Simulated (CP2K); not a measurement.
# CH4Ge (SMILES [CH3][GeH]) at MP2/ccGRB-D (core potential, ngrids 5), part 2 of 2

CP2K 2026.2. The steps go on from the part before.

### Step 3. The distorted shape at the same level

molecule.pdb reads:

```
HETATM    1 C    MOL A   1       0.397  -1.243  -0.377  1.00  0.00           C
HETATM    2 Ge   MOL A   1       1.341  -0.603   1.293  1.00  0.00          GE
HETATM    3 H    MOL A   1      -0.680  -1.274  -0.215  1.00  0.00           H
HETATM    4 H    MOL A   1       0.722  -2.239  -0.679  1.00  0.00           H
HETATM    5 H    MOL A   1       0.583  -0.561  -1.206  1.00  0.00           H
HETATM    6 H    MOL A   1       0.053   1.666   1.255  1.00  0.00           H
END
```

molecule.inp reads:

```
&GLOBAL
  PROJECT_NAME molecule
  RUN_TYPE ENERGY
  PRINT_LEVEL MEDIUM
&END GLOBAL

&FORCE_EVAL
  METHOD QS
  &DFT
    BASIS_SET_FILE_NAME BASIS_ccGRB_UZH
    POTENTIAL_FILE_NAME POTENTIAL_UZH
    # Quickstep
    &QS
      METHOD GPW
      EPS_DEFAULT 1.0E-10
    &END QS
    # real-space grids
    &MGRID
      CUTOFF 350
      REL_CUTOFF 60
      NGRIDS 5
    &END MGRID
    &POISSON
      PERIODIC NONE
      POISSON_SOLVER MT
      &MT
        ALPHA 7
        REL_CUTOFF 1.5
      &END MT
    &END POISSON
    &SCF
      SCF_GUESS ATOMIC
      EPS_SCF 1.0E-06
      MAX_SCF 150
      ADDED_MOS 5
      &DIAGONALIZATION
        ALGORITHM STANDARD
      &END DIAGONALIZATION
      &MIXING
        METHOD DIRECT_P_MIXING
        ALPHA 0.4
      &END MIXING
    &END SCF
    # exchange and correlation
    &XC
      &XC_FUNCTIONAL NONE
      &END XC_FUNCTIONAL
      &HF
        FRACTION 1
        &SCREENING
          EPS_SCHWARZ 1.0E-09
        &END SCREENING
        &MEMORY
          MAX_MEMORY 1050
        &END MEMORY
      &END HF
      # correlation from orbitals
      &WF_CORRELATION
        &MP2
          METHOD DIRECT_CANONICAL
        &END MP2
        MEMORY 900
      &END WF_CORRELATION
    &END XC
    # extra output
    &PRINT
      &MOMENTS
        PERIODIC F
        REFERENCE COM
        MAX_MOMENT 1
      &END MOMENTS
      &MO ON
        ENERGIES T
        OCCUPATION_NUMBERS T
        NDIGITS 6
        &EACH
          QS_SCF 0
        &END EACH
        ADD_LAST NUMERIC
      &END MO
      &HIRSHFELD OFF
      &END HIRSHFELD
    &END PRINT
  &END DFT
  # structure
  &SUBSYS
    &CELL
      ABC 11 12.9 11.5
      PERIODIC NONE
    &END CELL
    &TOPOLOGY
      COORD_FILE_NAME molecule.pdb
      COORD_FILE_FORMAT PDB
      CONN_FILE_FORMAT OFF
      &CENTER_COORDINATES
      &END CENTER_COORDINATES
    &END TOPOLOGY
    &KIND C
      BASIS_SET ccGRB-D-q4
      POTENTIAL GTH-PBE0-q4
    &END KIND
    &KIND Ge
      BASIS_SET ccGRB-D-q4
      POTENTIAL GTH-PBE0-q4
    &END KIND
    &KIND H
      BASIS_SET ccGRB-D-q1
      POTENTIAL GTH-PBE0-q1
    &END KIND
  &END SUBSYS
&END FORCE_EVAL
```

Started as:

```
$ OMP_NUM_THREADS=1 cp2k.psmp molecule.inp > molecule.out
```

The program printed:

```text
CP2K| version string:                                       CP2K version 2026.2
 CP2K| Input file name                                              molecule.inp

 GLOBAL| Basis set file name                                     BASIS_ccGRB_UZH
 GLOBAL| Potential file name                                       POTENTIAL_UZH
 GLOBAL| Coordinate file name                                       molecule.pdb
 GLOBAL| Method name                                                        CP2K
 GLOBAL| Project name                                                   molecule
 GLOBAL| Run type                                                         ENERGY
 GLOBAL| FFT library                                                       FFTW3
 GLOBAL| Diagonalization library                                       ScaLAPACK
 GLOBAL| Global print level                                               MEDIUM
 GLOBAL| Total number of message passing processes                             1
 GLOBAL| Number of threads for this process                                    1
 GLOBAL| CPU model name                                 Intel(R) Xeon(R) 6975P-C

 CELL| Volume [angstrom^3]:                                          1631.850000
 CELL| Vector a [angstrom]:      11.000     0.000     0.000   |a| =    11.000000
 CELL| Vector b [angstrom]:       0.000    12.900     0.000   |b| =    12.900000
 CELL| Vector c [angstrom]:       0.000     0.000    11.500   |c| =    11.500000
 CELL| Angle (b,c), alpha [degree]:                                    90.000000
 CELL| Angle (a,c), beta  [degree]:                                    90.000000
 CELL| Angle (a,b), gamma [degree]:                                    90.000000
 CELL| Numerically orthorhombic:                                             YES
 CELL| Periodicity                                                          NONE

 DFT| Spin restricted Kohn-Sham (RKS) calculation                            RKS
 DFT| Multiplicity                                                             1
 DFT| Number of spin states                                                    1
 DFT| Charge                                                                   0
 DFT| Self-interaction correction (SIC)                                       NO
 DFT| Cutoffs: density                                              1.000000E-10
 DFT|          gradient                                             1.000000E-10
 DFT|          tau                                                  1.000000E-10
 DFT|          cutoff_smoothing_range                               0.000000E+00
 DFT| XC density smoothing                                                  NONE
 DFT| XC derivatives                                                          PW

 FUNCTIONAL| NO EXCHANGE-CORRELATION FUNCTIONAL USED.

 QS| Method:                                                                 GPW
 QS| Density plane wave grid type                        NON-SPHERICAL FULLSPACE
 QS| Number of grid levels:                                                    5
 QS| Density cutoff [a.u.]:                                                175.0
 QS| Multi grid cutoff [a.u.]: 1) grid level                               175.0
 QS|                           2) grid level                                58.3
 QS|                           3) grid level                                19.4
 QS|                           4) grid level                                 6.5
 QS|                           5) grid level                                 2.2
 QS| Grid level progression factor:                                          3.0
 QS| Relative density cutoff [a.u.]:                                        30.0
 QS| Interaction thresholds: eps_pgf_orb:                                1.0E-05
 QS|                         eps_filter_matrix:                          0.0E+00
 QS|                         eps_core_charge:                            1.0E-12
 QS|                         eps_rho_gspace:                             1.0E-10
 QS|                         eps_rho_rspace:                             1.0E-10
 QS|                         eps_gvg_rspace:                             1.0E-05
 QS|                         eps_ppl:                                    1.0E-02
 QS|                         eps_ppnl:                                   1.0E-07

 ATOMIC KIND INFORMATION

  1. Atomic kind: C                                     Number of atoms:       1

     Orbital Basis Set                                                ccGRB-D-q4

       Number of orbital shell sets:                                           2
       Number of orbital shells:                                               5
       Number of primitive Cartesian functions:                                5
       Number of Cartesian basis functions:                                   14
       Number of spherical basis functions:                                   13
       Norm type:                                                              2

       Atomic covalent radius [Angstrom]:                                  0.770

       Atomic van der Waals radius [Angstrom]:                             1.700

     GTH Potential information for                                   GTH-PBE0-q4
       Gaussian exponent of the core charge distribution:               4.321387
       Electronic configuration (s p d ...):                       2   2   0   0

  2. Atomic kind: Ge                                    Number of atoms:       1

     Orbital Basis Set                                                ccGRB-D-q4

[... 128 lines left out ...]
  Step     Update method      Time    Convergence         Total energy    Change
[... 8 lines left out ...]
     7 DIIS/Diag.  0.74E-02    0.6     0.06596941       -11.3908591418 -2.51E-02
     8 DIIS/Diag.  0.12E-02    0.7     0.00154011       -11.4324523222 -4.16E-02
     9 DIIS/Diag.  0.11E-02    0.6     0.00458152       -11.4324518267  4.96E-07
    10 DIIS/Diag.  0.34E-02    0.7     0.00296426       -11.4324434830  8.34E-06
    11 DIIS/Diag.  0.15E-03    0.7     0.00011801       -11.4324563113 -1.28E-05
    12 DIIS/Diag.  0.28E-04    0.8     0.00004177       -11.4324563430 -3.17E-08
    13 DIIS/Diag.  0.12E-04    0.6     0.00002703       -11.4324563465 -3.44E-09
    14 DIIS/Diag.  0.40E-05    0.7     0.00000432       -11.4324563471 -6.42E-10
    15 DIIS/Diag.  0.56E-06    0.8     0.00000125       -11.4324563471 -3.14E-11
    16 DIIS/Diag.  0.19E-06    0.7     0.00000063       -11.4324563471 -1.75E-12

  *** SCF run converged in    16 steps ***

  Electronic density on regular grids:        -11.9999999998        0.0000000002
  Core density on regular grids:               11.9999999981       -0.0000000019
  Total charge density on r-space grids:       -0.0000000017
  Total charge density g-space grids:          -0.0000000017

  Overlap energy of the core charge distribution:               0.00000107302439
  Self energy of the core charge distribution:                -27.37020411837133
  Core Hamiltonian energy:                                      7.61080814383201
  Hartree energy:                                              12.07744629272143
  Exchange-correlation energy:                                  0.00000000000000
  Hartree-Fock Exchange energy:                                -3.75050773835639

  Total energy:                                               -11.43245634714989

 MO| EIGENVALUES AND OCCUPATION NUMBERS
 MO|
 MO|  Index      Eigenvalue [a.u.]        Eigenvalue [eV]             Occupation
 MO|      1              -0.958823             -26.090907               2.000000
 MO|      2              -0.641176             -17.447273               2.000000
 MO|      3              -0.573083             -15.594380               2.000000
[... 7 lines of this table left out ...]
 MO|     11               0.217417               5.916218               0.000000
 MO| Sum:                                                              12.000000
 MO| E(Fermi):           -0.293569 a.u.         -7.988415 eV
 MO| Band gap:            0.292857 a.u.          7.969047 eV

 !-----------------------------------------------------------------------------!
                     Mulliken Population Analysis

 #  Atom  Element  Kind  Atomic population                           Net charge
       1     C        1          4.259762                             -0.259762
       2     GE       2          3.658109                              0.341891
       3     H        3          0.915089                              0.084911
       4     H        3          0.932503                              0.067497
       5     H        3          0.914830                              0.085170
       6     H        3          1.319707                             -0.319707
 # Total charge                             12.000000                 -0.000000

 !-----------------------------------------------------------------------------!

 ELECTRIC/MAGNETIC MOMENTS
  Reference Point [Bohr]             11.96081311     11.42692283     12.67049312
  Charges
    Electronic=    -12.00000000    Core=    12.00000000    Total=     0.00000000
  Dipoles are based on the traditional operator.
  Dipole moment [Debye]
    X=  0.1493205E+01 Y= -0.3874685E+01 Z= -0.8438210E+00  Total=      4.2373194

 MP2 section
 -----------

  Used number of processes per group:                                          1
  Maximum allowed memory usage per MPI process:                       900.00 MiB
  Available memory per MPI process for MP2:                           900.00 MiB

  Canonical Direct Methods:
  Maximum used batch size:                                                     6
  Number of integral recomputations:                                           1

  Total MP2 Time=                                                       0.227706
  MP2 Coulomb Energy =                                         -0.18222244818253
  MP2 Exchange Energy =                                         0.14175086977637
  MP2 Energy SO component (singlet) =                          -0.18222244818253
  MP2 Energy SS component (triplet) =                          -0.04047157840615
  Scaling factor SO                 =                           1.00000000000000
  Scaling factor SS                 =                           1.00000000000000
  Second order perturbation energy  =                          -0.22269402658868

 ENERGY| Total FORCE_EVAL ( QS ) energy [hartree]            -11.655150373738572

 MEMORY| Estimated peak process memory [MiB]                                1065

 -------------------------------------------------------------------------------
 ----                             MULTIGRID INFO                            ----
 -------------------------------------------------------------------------------
 count for grid        1:           4891          cutoff [a.u.]          175.00
 count for grid        2:           3128          cutoff [a.u.]           58.33
 count for grid        3:           1595          cutoff [a.u.]           19.44
 count for grid        4:            322          cutoff [a.u.]            6.48
 count for grid        5:              0          cutoff [a.u.]            2.16
 total gridlevel count  :           9936

 -------------------------------------------------------------------------------
 -                                                                             -
 -                                T I M I N G                                  -
 -                                                                             -
 -------------------------------------------------------------------------------
 SUBROUTINE                       CALLS  ASD         SELF TIME        TOTAL TIME
                                MAXIMUM       AVERAGE  MAXIMUM  AVERAGE  MAXIMUM
 CP2K                                 1  1.0    0.167    0.167   14.012   14.012
 qs_energies                          1  2.0    0.000    0.000   12.292   12.292
 scf_env_do_scf                       1  3.0    0.000    0.000   11.562   11.562
 scf_env_do_scf_inner_loop           16  4.0    0.002    0.002   11.561   11.561
 fft_wrap_pw1pw2                    200  9.2    0.004    0.004    8.409    8.409
 fft_wrap_pw1pw2_180                 67  9.7    1.123    1.123    7.591    7.591
 qs_ks_update_qs_env                 16  5.0    0.000    0.000    7.000    7.000
 rebuild_ks_matrix                   16  6.0    0.000    0.000    6.999    6.999
 qs_ks_build_kohn_sham_matrix        16  7.0    0.004    0.004    6.999    6.999
 qs_rho_update_rho_low               17  5.0    0.000    0.000    4.854    4.854
 calculate_rho_elec                  17  6.0    0.095    0.095    4.854    4.854
 density_rs2pw                       17  7.0    0.002    0.002    4.465    4.465
 fft3d_s                            201 11.2    3.373    3.373    3.394    3.394
 sum_up_and_integrate                16  8.0    0.000    0.000    2.644    2.644
 integrate_v_rspace                  16  9.0    0.001    0.001    2.644    2.644
 -------------------------------------------------------------------------------

 -------------------------------------------------------------------------------
```

Wall time 15 s (1 thread of Intel Xeon 6975P-C (Granite Rapids), shared host); peak memory 1.1 GiB.

### Step 4. Results

This closing draws on all 2 parts.

At MP2/ccGRB-D (core potential, ngrids 5):

| quantity | value |
| --- | --- |
| first shape: total energy | -11.73306 Eh |
| first shape: dipole moment (of the density that the program reports) | 0.62 D |
| first shape: HOMO energy (Hartree–Fock orbitals) | -8.78 eV |
| first shape: LUMO energy (Hartree–Fock orbitals) | 0.74 eV |
| first shape: HOMO–LUMO gap (Hartree–Fock orbitals) | 9.52 eV |
| first shape: correlation energy | -216.0 mEh |
| distorted shape: total energy | -11.65515 Eh |
| distorted shape: dipole moment (of the density that the program reports) | 4.24 D |
| distorted shape: HOMO energy (Hartree–Fock orbitals) | -7.99 eV |
| distorted shape: LUMO energy (Hartree–Fock orbitals) | -0.02 eV |
| distorted shape: HOMO–LUMO gap (Hartree–Fock orbitals) | 7.97 eV |
| distorted shape: correlation energy | -222.7 mEh |
| energy change with the Ge2–H6 bond stretched from 1.631 to 2.609 Å | 2.120 eV |

What this shows: One bond (distorted shape) is far stretched, which a spin-restricted single reference describes badly; perturbation theory on it can break down and give far too much correlation. With the Ge2–H6 bond stretched from 1.631 to 2.609 Å the energy rises by 2.12 eV (205 kJ/mol). The first shape isn't relaxed at this level, so the change isn't measured from a minimum. A restricted reference can't describe the breaking bond well at this length.
